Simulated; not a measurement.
# NaH: what a guessed cell relaxes into, part 2 of 3

Aim: relax a trial structure of NaH and see where it ends.

DFT PBE, scalar-relativistic, plane waves, PAW.

**4. Relaxation on the finer mesh**

The end of the coarse run is made exact in the group found at a tolerance of 0.06 Å and reduced to its primitive cell.

input.yaml

```yaml
crystal:
  lattice:
    - [4.7156288329, 0.0, 0.0]
    - [-2.3578144165, 4.0838543641, 0.0]
    - [0.0, 0.0, 3.3060797114]
  atoms:
    - { symbol: Na, position: [0.3333333333, 0.6666666667, 0.0] }
    - { symbol: Na, position: [0.6666666667, 0.3333333333, 0.0] }
    - { symbol: H, position: [0.0, 0.0, 0.0] }
    - { symbol: H, position: [0.0, 0.0, 0.5] }
basis:
  ecutwfc: 420
kpoints:
  mp_grid: { grid: [12, 12, 14] }
hamiltonian:
  xc: pbe
scf:
  occupations: { method: gaussian, width: 0.1 }
output:
  forces: true
  stress: true
  eigenvalues: true
  write_density: true
  write_potential: true
  elf: true
  volumetric_format: npy
relax:
  adjacent_minimum: "off"
  f_tol: 0.01
  max_steps: 80
  cell: { stress_tol: 0.05 }
```

On the command line:

```
$ dft run input.yaml --threads 1 --pin off --max-ram 2048MiB --backend cpu --events-out ev --progress --plain --runs-dir out
```

Standard output:

```text
Warning: RAYON_NUM_THREADS=1 ignored (pool sized by the plan → 1); use --threads N
Engine: dft, aarch64-unknown-linux-gnu
Pseudopotentials: kind: paw
Pseudopotential: Na, paw, valence charge 9, recommended cutoff 420 eV (normal), Na.paw
Pseudopotential: H, paw, valence charge 1, recommended cutoff 420 eV (normal), H.paw
Functional definition: PBE
  parameter kappa = 0.804
  parameter beta = 0.06672455060314922
  exchange = pbe_x(kappa = kappa, mu = beta*pi^2/3)
  correlation = pbe_c(beta = beta)
Crystal: 4 atoms, lattice volume = 63.668 Å³
Basis set: ecut = 420 eV, 1265 PW (Γ), exchange–correlation on 64×64×48 points (8 copies of the dense FFT grid, shifted against one another)
Bands: 14, of which v1, the nominal top of the filled ones, is band 10 counted from 1 (9 counted from 0)
Symmetry: 24 space group operations
Space group: P6/mmm (ITA 191), of the structure as read, at distance tolerance 4.0e-5 Å
k-points: 152 of 2016
Non-local potential: Na, projectors of the file, l = 0: 3, l = 1: 2, l = 2: 1
Non-local potential: H, projectors of the file, l = 0: 2, l = 1: 1
PAW form: soft (Blöchl's): semilocal exchange-correlation on the pseudo side does not see the compensation charge
PAW one-centre angular grid: Na, 110 points (default); XC on 64 Gauss nodes
PAW one-centre angular grid: H, 110 points (default); XC on 64 Gauss nodes
Initial density: superposition of atomic densities (neutral atoms: chi_scale 0, normalization atom), corrected by the library's trained network
Initial wavefunctions: pseudopotential atomic-orbital guess
Functional: x = pbe(κ = 0.804, μ = 0.2195149727645171), c = pbe(β = 0.06672455060314922)
SCF iter   1: F=—  HF=-3002.150226 eV  |F-HF|=—  |Δ(HF+E_count)|=         —  Δρ=5.00e-3  dr2=2.67e-2  ethr=1.77e-3  ⟨swp⟩=4.7  Hψ=10345  notcnv=0
preconditioner: auto → none  [metal: Δε(μ)=0.009 eV  Ē_g=6.523 eV  σ=0.100 eV  W_gap=0.05  n_scr=8 (ndim 8)  ℏωp=9.3 eV  f_vac=0.000  D(μ)=0.75/eV (n_scr^D=0)  sad-step TF]
SCF iter   2: F=—  HF=-3002.144441 eV  |F-HF|=—  |Δ(HF+E_count)|=   5.79e-3  Δρ=2.47e-3  dr2=9.11e-3  ethr=1.34e-4  ⟨swp⟩=1.0  Hψ=3344  notcnv=0
SCF iter   3: F=—  HF=-3002.142172 eV  |F-HF|=—  |Δ(HF+E_count)|=   2.27e-3  Δρ=9.33e-4  dr2=4.94e-4  ethr=4.56e-5  ⟨swp⟩=2.0  Hψ=2416  notcnv=0
SCF iter   4: F=—  HF=-3002.142030 eV  |F-HF|=—  |Δ(HF+E_count)|=   1.42e-4  Δρ=2.21e-4  dr2=1.92e-5  ethr=2.47e-6  ⟨swp⟩=2.3  Hψ=2852  notcnv=0
SCF iter   5: F=—  HF=-3002.142007 eV  |F-HF|=—  |Δ(HF+E_count)|=   2.34e-5  Δρ=4.20e-5  dr2=6.40e-7  ethr=9.58e-8  ⟨swp⟩=1.8  Hψ=2280  notcnv=0
SCF iter   6: F=-3002.142007 eV  HF=-3002.142007 eV  |F-HF|=5.49e-9  |Δ(HF+E_count)|=   2.20e-7  Δρ=8.49e-6  dr2=5.24e-8  ethr=5.00e-10  ⟨swp⟩=8.4  Hψ=14450  notcnv=0
SCF 1 converged in 6 iterations: F = -3002.142007 eV  dr2 = 5.24e-8
  Residual-converged pass: ⟨swp⟩=1.0  Hψ=2737  notcnv=0  max |occ|·‖R‖ = 7.0e-9 eV (tolerance 1.0e-8 eV)  dr2=5.24e-8  dr2_onsite=2.95e-9  max |Δocc| = 8.3e-11
relax step   1: F+E_penalty+E_count = -3002.14200659 eV  Δ(F+E_penalty+E_count) = +0.000e0 eV  max|allowed force component| = 4.626e-17 eV/Å  Δτ_max = 0.0000 Å  P = +0.032 GPa  Ω = 63.668 Å³  (6 SCF iters, dr2 threshold 1.00e-7 eV, accepted)
Crystal: 4 atoms, lattice volume = 62.711 Å³
Basis set: ecut = 420 eV, 1223 PW (Γ), exchange–correlation on 64×64×48 points (8 copies of the dense FFT grid, shifted against one another)
Initial density: handed on by an earlier stage of this run
Initial wavefunctions: those handed on with the density
iter 1 solved again at ethr=2.64e-5 eV; its pass at ethr=3.10e-3 eV (dr2=5.28e-3 eV) is discarded
SCF iter   1: F=—  HF=-3002.266330 eV  |F-HF|=—  |Δ(HF+E_count)|=         —  Δρ=2.39e-3  dr2=5.29e-3  ethr=2.64e-5  ⟨swp⟩=1.7  Hψ=13608  notcnv=0
preconditioner: auto → none  [metal: Δε(μ)=0.016 eV  Ē_g=6.661 eV  σ=0.100 eV  W_gap=0.09  n_scr=8 (ndim 8)  ℏωp=9.4 eV  f_vac=0.000  D(μ)=0.73/eV (n_scr^D=0)]
SCF iter   2: F=—  HF=-3002.264954 eV  |F-HF|=—  |Δ(HF+E_count)|=   1.38e-3  Δρ=7.68e-4  dr2=3.62e-4  ethr=2.64e-5  ⟨swp⟩=2.0  Hψ=2376  notcnv=0
SCF iter   3: F=—  HF=-3002.265041 eV  |F-HF|=—  |Δ(HF+E_count)|=   8.74e-5  Δρ=3.10e-4  dr2=5.01e-5  ethr=1.81e-6  ⟨swp⟩=1.8  Hψ=2291  notcnv=0
SCF iter   4: F=-3002.265064 eV  HF=-3002.265065 eV  |F-HF|=1.59e-7  |Δ(HF+E_count)|=   2.36e-5  Δρ=2.45e-5  dr2=2.00e-7  ethr=2.00e-9  ⟨swp⟩=7.1  Hψ=15314  notcnv=0
SCF 2 converged in 4 iterations: F = -3002.265064 eV  dr2 = 2.00e-7
relax step   2: F+E_penalty+E_count = -3002.26506440 eV  Δ(F+E_penalty+E_count) = -1.231e-1 eV  max|allowed force component| = 7.401e-17 eV/Å  Δτ_max = 0.0000 Å  P = +0.510 GPa  Ω = 62.711 Å³  energy of the carried Pulay correction = +2.181e-4 eV  (4 SCF iters, dr2 threshold 4.00e-7 eV, accepted)
Crystal: 4 atoms, lattice volume = 63.246 Å³
Basis set: ecut = 420 eV, 1227 PW (Γ), exchange–correlation on 64×64×48 points (8 copies of the dense FFT grid, shifted against one another)
iter 1 solved again at ethr=4.55e-5 eV; its pass at ethr=3.10e-3 eV (dr2=9.10e-3 eV) is discarded
SCF iter   1: F=—  HF=-3002.346165 eV  |F-HF|=—  |Δ(HF+E_count)|=         —  Δρ=2.21e-3  dr2=9.14e-3  ethr=4.55e-5  ⟨swp⟩=1.0  Hψ=13692  notcnv=0
preconditioner: auto → none  [metal: Δε(μ)=0.020 eV  Ē_g=6.681 eV  σ=0.100 eV  W_gap=0.11  n_scr=8 (ndim 8)  ℏωp=9.3 eV  f_vac=0.000  D(μ)=1.33/eV (n_scr^D=6)]
SCF iter   2: F=—  HF=-3002.344929 eV  |F-HF|=—  |Δ(HF+E_count)|=   1.24e-3  Δρ=1.84e-3  dr2=2.81e-3  ethr=4.55e-5  ⟨swp⟩=2.0  Hψ=2432  notcnv=0
SCF iter   3: F=—  HF=-3002.344425 eV  |F-HF|=—  |Δ(HF+E_count)|=   5.04e-4  Δρ=5.82e-4  dr2=2.16e-4  ethr=1.40e-5  ⟨swp⟩=1.6  Hψ=2246  notcnv=0
SCF iter   4: F=—  HF=-3002.344512 eV  |F-HF|=—  |Δ(HF+E_count)|=   8.65e-5  Δρ=1.21e-4  dr2=7.78e-6  ethr=1.08e-6  ⟨swp⟩=1.9  Hψ=2330  notcnv=0
SCF iter   5: F=-3002.344515 eV  HF=-3002.344514 eV  |F-HF|=5.26e-8  |Δ(HF+E_count)|=   2.71e-6  Δρ=1.01e-5  dr2=4.96e-8  ethr=2.00e-9  ⟨swp⟩=5.9  Hψ=11593  notcnv=0
the search or the solves at the SCF's close seem to have found levels that the self-consistency loop had missed (the run counts 1). By its estimate they hold under 1e-12 electrons; where the run keeps them, the occupations were computed again with them
SCF 3 converged in 5 iterations: F = -3002.344515 eV  dr2 = 4.96e-8
relax step   3: F+E_penalty+E_count = -3002.34451455 eV  Δ(F+E_penalty+E_count) = -7.945e-2 eV  max|allowed force component| = 4.395e-17 eV/Å  Δτ_max = 0.0000 Å  P = +0.808 GPa  Ω = 63.246 Å³  energy of the carried Pulay correction = -4.160e-5 eV  (5 SCF iters, dr2 threshold 4.00e-7 eV, accepted)
[... from here on, the SCF cycles and remarks between the steps are left out ...]
relax step   4: F+E_penalty+E_count = -3002.40746869 eV  Δ(F+E_penalty+E_count) = -6.295e-2 eV  max|allowed force component| = 5.551e-17 eV/Å  Δτ_max = 0.0000 Å  P = +0.340 GPa  Ω = 66.661 Å³  energy of the carried Pulay correction = -1.156e-3 eV  (6 SCF iters, dr2 threshold 4.00e-7 eV, accepted)
relax step   5: F+E_penalty+E_count = -3002.45621654 eV  Δ(F+E_penalty+E_count) = -4.875e-2 eV  max|allowed force component| = 2.544e-17 eV/Å  Δτ_max = 0.0000 Å  P = +0.722 GPa  Ω = 67.903 Å³  energy of the carried Pulay correction = -1.623e-3 eV  (5 SCF iters, dr2 threshold 4.00e-7 eV, accepted)
relax step   6: F+E_penalty+E_count = -3002.41913595 eV  Δ(F+E_penalty+E_count) = +3.708e-2 eV  max|allowed force component| = 1.850e-17 eV/Å  Δτ_max = 0.0000 Å  P = -1.689 GPa  Ω = 77.875 Å³  energy of the carried Pulay correction = -4.320e-3 eV  (5 SCF iters, dr2 threshold 4.00e-7 eV, rejected (line search))
relax step   7: F+E_penalty+E_count = -3002.45998883 eV  Δ(F+E_penalty+E_count) = -3.772e-3 eV  max|allowed force component| = 5.782e-18 eV/Å  Δτ_max = 0.0000 Å  P = +0.002 GPa  Ω = 69.771 Å³  energy of the carried Pulay correction = -2.130e-3 eV  (6 SCF iters, accepted)
relax step   8: F+E_penalty+E_count = -3002.45861802 eV  Δ(F+E_penalty+E_count) = +1.371e-3 eV  max|allowed force component| = 6.245e-17 eV/Å  Δτ_max = 0.0000 Å  P = -0.420 GPa  Ω = 72.271 Å³  energy of the carried Pulay correction = -2.858e-3 eV  (4 SCF iters, dr2 threshold 4.00e-7 eV, rejected (line search))
relax step   9: F+E_penalty+E_count = -3002.46278636 eV  Δ(F+E_penalty+E_count) = -2.798e-3 eV  max|allowed force component| = 4.395e-17 eV/Å  Δτ_max = 0.0000 Å  P = +0.013 GPa  Ω = 70.206 Å³  energy of the carried Pulay correction = -2.272e-3 eV  (6 SCF iters, accepted)
relax step  10: F+E_penalty+E_count = -3002.47925987 eV  Δ(F+E_penalty+E_count) = -1.647e-2 eV  max|allowed force component| = 2.544e-17 eV/Å  Δτ_max = 0.0000 Å  P = +0.340 GPa  Ω = 70.206 Å³  stress off target by 4.92e-1 GPa  SCF on the basis re-selected at this cell (its energy is not comparable with the rows above)  (7 SCF iters)
relax step  11: F+E_penalty+E_count = -3002.48164739 eV  Δ(F+E_penalty+E_count) = -2.388e-3 eV  max|allowed force component| = 1.850e-17 eV/Å  Δτ_max = 0.0000 Å  P = +0.120 GPa  Ω = 71.655 Å³  energy of the carried Pulay correction = -4.269e-4 eV  (3 SCF iters, dr2 threshold 4.00e-7 eV, accepted)
relax step  12: F+E_penalty+E_count = -3002.48185310 eV  Δ(F+E_penalty+E_count) = -2.057e-4 eV  max|allowed force component| = 3.469e-17 eV/Å  Δτ_max = 0.0000 Å  P = +0.006 GPa  Ω = 72.471 Å³  energy of the carried Pulay correction = -6.623e-4 eV  (4 SCF iters, dr2 threshold 7.67e-8 eV, accepted)
iter 1 solved again at ethr=9.08e-8 eV; its pass at ethr=3.10e-3 eV (dr2=1.82e-5 eV) is discarded
SCF iter   1: F=—  HF=-3002.480661 eV  |F-HF|=—  |Δ(HF+E_count)|=         —  Δρ=3.80e-4  dr2=2.53e-6  ethr=9.08e-8  ⟨swp⟩=3.1  Hψ=15472  notcnv=0
preconditioner: auto → none  [metal: Δε(μ)=0.050 eV  Ē_g=6.382 eV  σ=0.100 eV  W_gap=0.27  n_scr=6 (ndim 8)  ℏωp=8.7 eV  f_vac=0.000  D(μ)=0.56/eV (n_scr^D=0)]
SCF iter   2: F=—  HF=-3002.482108 eV  |F-HF|=—  |Δ(HF+E_count)|=   1.45e-3  Δρ=1.90e-4  dr2=5.81e-7  ethr=1.26e-8  ⟨swp⟩=2.0  Hψ=3202  notcnv=0
SCF iter   3: F=—  HF=-3002.482558 eV  |F-HF|=—  |Δ(HF+E_count)|=   4.50e-4  Δρ=1.73e-5  dr2=1.71e-8  ethr=2.90e-9  ⟨swp⟩=2.0  Hψ=3358  notcnv=0
SCF iter   4: F=—  HF=-3002.482562 eV  |F-HF|=—  |Δ(HF+E_count)|=   3.57e-6  Δρ=1.09e-6  dr2=4.80e-10  ethr=8.55e-11  ⟨swp⟩=2.0  Hψ=3203  notcnv=0
SCF iter   5: F=—  HF=-3002.482562 eV  |F-HF|=—  |Δ(HF+E_count)|=   4.80e-9  Δρ=2.98e-7  dr2=4.81e-11  ethr=1.00e-12  ⟨swp⟩=6.1  Hψ=9147  notcnv=0
SCF iter   6: F=-3002.482562 eV  HF=-3002.482562 eV  |F-HF|=2.27e-12  |Δ(HF+E_count)|=  1.62e-10  Δρ=8.68e-8  dr2=3.26e-12  ethr=1.00e-12  ⟨swp⟩=5.3  Hψ=7695  notcnv=0
SCF 13 converged in 6 iterations: F = -3002.482562 eV  dr2 = 3.26e-12
relax step  13: F+E_penalty+E_count = -3002.48256159 eV  Δ(F+E_penalty+E_count) = -7.085e-4 eV  max|allowed force component| = 4.048e-17 eV/Å  Δτ_max = 0.0000 Å  P = +0.012 GPa  Ω = 72.471 Å³  stress off target by 1.72e-2 GPa  SCF on the basis re-selected at this cell (its energy is not comparable with the rows above)  (6 SCF iters)
basis re-selected at this cell: Δ(F+E_penalty+E_count) = -7.085e-4 eV, ΔP = +0.006 GPa vs the last step (what re-selecting the basis moved, of the pressure what is left beyond the Pulay correction that the steps carried, after the strain that the cell walked since its last selection, with what the two solves' SCF thresholds leave and, on support functions, any second-order correction that the steps lacked; it is no measure of the basis error at this ecutwfc). This SCF's stress stands 1.72e-2 GPa from its target on what of the cell is left free (relax.cell.stress_tol is 5.00e-2 GPa) and its largest allowed force component is 4.05e-17 eV/Å (relax.f_tol is 1.00e-2 eV/Å): within both
SCF converged after 6 iterations
Free energy (F): -3002.482562 eV
Harris-Foulkes:  -3002.482562 eV  (|F-HF|=2.27e-12)
Internal energy: -3002.479778 eV  (E = F + TS)
E sigma→0 (E₀):  -3002.481170 eV
Entropy (-TS):   -0.002783 eV (-0.696 meV/atom)
Fermi energy:    2.198883 eV
--- Per-component energies (eV) ---
  E_band       = -485.843960
  E_kinetic    = 264.210994
  E_local      = -2914.042092  (includes V_loc(G=0)·N_el)
  E_nonlocal   = 233.043367
  E_hartree    = 1066.134510
  E_xc         = -93.679220
  E_vxc        = -120.509935  (∫ρ·V_xc dr)
  E_paw        = -527.122134  (= ΣΔE_a)
  E_vpaw       = -80.813088  (= ΣTr[D̂ρ^β])
  E_aug_tail   = -0.002158  (compensation charges beyond the density's cutoff)
  E_ewald      = -1031.023044
  E_smearing   = -0.002783  (= −TS)
  E_closure    = -0.000000  (closes the sum)
  Σ components = -3002.482562   (vs F -3002.482562, Δ=0.00e0)
--- Forces (eV/Å), atoms counted from 1 ---
  atom   1  Na     0.00000000    -0.00000000     0.00000000
  atom   2  Na    -0.00000000     0.00000000     0.00000000
  atom   3  H      0.00000000     0.00000000     0.00000000
  atom   4  H      0.00000000     0.00000000     0.00000000
  max |Σ_I F_I| component: 4.63e-18 eV/Å
--- Stress (GPa, compression-positive) ---
        0.017235       0.000000       0.000000
        0.000000       0.017235       0.000000
        0.000000       0.000000       0.002286
  P = ⅓ Tr σ = 0.0123 GPa (0.123 kbar)
--- Band table (eV; the first three rows and the last of 152) ---
  k-point 0: bands = ["-51.2182", "-51.2091", "-23.1581", "-23.1581", "-23.0928", "-23.0928", "-23.0421", "-23.0321", "-4.6458", "0.7094", "4.6494", "4.6494", "4.9466", "4.9466"]
  k-point 1: bands = ["-51.2170", "-51.2078", "-23.1562", "-23.1562", "-23.0913", "-23.0913", "-23.0556", "-23.0449", "-4.5495", "0.8109", "4.7340", "4.7340", "5.0403", "5.0403"]
  k-point 2: bands = ["-51.2134", "-51.2044", "-23.1512", "-23.1512", "-23.0933", "-23.0872", "-23.0872", "-23.0808", "-4.2613", "1.1131", "4.9880", "4.9880", "5.3214", "5.3214"]
  k-point 151: bands = ["-51.1885", "-51.1885", "-23.2988", "-23.2988", "-23.1286", "-23.0925", "-23.0925", "-23.0562", "0.2088", "0.2625", "4.8335", "4.8335", "6.1364", "6.1364"]
--- Relaxed structure (11 steps of the walk, 9 accepted, 2 SCFs on fresh bases) ---
  F+E_penalty+E_count = -3002.48256159 eV   max|allowed force component| = 4.048e-17 eV/Å   (the final SCF, on the basis selected at the relaxed cell)
  cell:  # Å, volume = 72.4707 Å³
    - [5.4701831884292424, 3.348659613918584e-11, 0.0]
    - [-2.7350915942436216, 4.737317604517539, 0.0]
    - [0.0, 0.0, 2.7965840842880083]
  atoms:
    - { symbol: Na, position: [0.33333333333333337, 0.6666666666666669, 0.0] }
    - { symbol: Na, position: [0.6666666666666667, 0.33333333333333337, 0.0] }
    - { symbol: H, position: [1.534229822205531e-34, -1.6112868032777885e-34, 0.0] }
    - { symbol: H, position: [1.2805707307213042e-34, -8.252932407067545e-35, 0.5] }
```

Wall time 1.7 min (1 thread of Arm Neoverse V1, shared host); peak memory 0.42 GiB.

Relaxation path:

```
step  E - E(step 1) (eV/cell)  largest force component (eV/Å)  pressure (GPa)  volume (Å³)
   1                   0.0000                          0.0000            0.03        63.67
   2                  -0.1231                          0.0000            0.51        62.71
   3                  -0.2025                          0.0000            0.81        63.25
   4                  -0.2655                          0.0000            0.34        66.66
   5                  -0.3142                          0.0000            0.72        67.90
   6                  -0.2771                          0.0000           -1.69        77.88
   7                  -0.3180                          0.0000            0.00        69.77
   8                  -0.3166                          0.0000           -0.42        72.27
   9                  -0.3208                          0.0000            0.01        70.21
  10                  -0.3373                          0.0000            0.34        70.21
  11                  -0.3396                          0.0000            0.12        71.65
  12                  -0.3398                          0.0000            0.01        72.47
  13                  -0.3406                          0.0000            0.01        72.47
```

Step 1 is the start. Steps 10, 13 each repeat the geometry before them on a plane-wave basis chosen anew, so the energy can jump there without any move. Steps 6, 8 were tried and not accepted.

|  | before | after | change |
| --- | --- | --- | --- |
| a (Å) | 4.716 | 5.470 | +16.0 % |
| b (Å) | 4.716 | 5.470 | +16.0 % |
| c (Å) | 3.306 | 2.797 | -15.4 % |
| volume (Å³/atom) | 15.92 | 18.12 | +13.8 % |
| shortest distance (Å) | 1.653 | 1.398 | -15.4 % |
| space group (0.01 Å) | P6/mmm | P6/mmm | same |

Forces and stress were held to the start's 24 operations: a distortion of lower symmetry was not tested.

Density in a lattice plane of the grid's cell (edges 5.47 and 5.47 Å, at 0.000 of the third edge), which holds Na and H.

Values in e/Å³, 12 rows by 12 columns:
```
 0.44  0.15  0.05  0.03  0.04  0.05  0.05  0.04  0.03  0.05  0.14  0.41
 0.10  0.05  0.03  0.04  0.20  0.43  0.18  0.04  0.03  0.05  0.10  0.14
 0.04  0.03  0.04  0.36  6.25  6.25  0.36  0.04  0.03  0.04  0.05  0.05
 0.03  0.04  0.20  6.25 19.20  6.67  0.18  0.04  0.03  0.03  0.03  0.03
 0.04  0.05  0.43  6.25  6.67  0.65  0.05  0.04  0.04  0.04  0.04  0.04
 0.04  0.05  0.18  0.36  0.18  0.05  0.04  0.05  0.18  0.36  0.18  0.05
 0.04  0.04  0.04  0.04  0.04  0.04  0.05  0.65  6.67  6.25  0.43  0.05
 0.03  0.03  0.03  0.03  0.03  0.04  0.18  6.67 19.20  6.25  0.20  0.04
 0.04  0.05  0.05  0.04  0.03  0.04  0.36  6.25  6.25  0.36  0.04  0.03
 0.10  0.14  0.10  0.05  0.03  0.04  0.18  0.43  0.20  0.04  0.03  0.05
 0.44  0.41  0.14  0.05  0.03  0.04  0.05  0.05  0.04  0.03  0.05  0.15
 1.48  0.44  0.10  0.04  0.03  0.04  0.04  0.04  0.03  0.04  0.10  0.44
```
Columns run along the first of these edges and rows up along the second, over one cell in 12 and 12 even steps from the bottom left corner. Atoms in the plane (fractional): Na at (0.33, 0.67), Na at (0.67, 0.33), H at (0.00, 1.00).

ELF in the same plane.

Values, 12 rows by 12 columns:
```
0.98 0.77 0.21 0.08 0.07 0.04 0.04 0.06 0.09 0.18 0.78 0.98
0.60 0.21 0.07 0.03 0.19 0.36 0.15 0.03 0.07 0.18 0.59 0.78
0.12 0.08 0.03 0.38 0.59 0.59 0.38 0.03 0.08 0.12 0.18 0.18
0.15 0.07 0.19 0.59 0.22 0.56 0.16 0.07 0.14 0.08 0.07 0.09
0.22 0.04 0.36 0.59 0.56 0.34 0.04 0.19 0.07 0.03 0.03 0.06
0.21 0.04 0.15 0.38 0.16 0.04 0.21 0.04 0.16 0.38 0.15 0.04
0.22 0.06 0.03 0.03 0.07 0.19 0.04 0.34 0.56 0.59 0.36 0.04
0.15 0.09 0.07 0.08 0.14 0.07 0.16 0.56 0.22 0.59 0.19 0.07
0.12 0.18 0.18 0.12 0.08 0.03 0.38 0.59 0.59 0.38 0.03 0.08
0.60 0.78 0.59 0.18 0.07 0.03 0.15 0.36 0.19 0.03 0.07 0.21
0.98 0.98 0.78 0.18 0.09 0.06 0.04 0.04 0.07 0.08 0.21 0.77
1.00 0.98 0.60 0.12 0.15 0.22 0.21 0.22 0.15 0.12 0.60 0.98
```
Columns run along the first of these edges and rows up along the second, over one cell in 12 and 12 even steps from the bottom left corner. Atoms in the plane (fractional): Na at (0.33, 0.67), Na at (0.67, 0.33), H at (0.00, 1.00).

Both are smooth fields of the valence electrons: close to the nuclei they are not physical.

Maxima of ELF outside the ion cores: 1.00 at H; 0.68 between the atoms, 2.1 Å from Na.

[end of part 2 of 3]
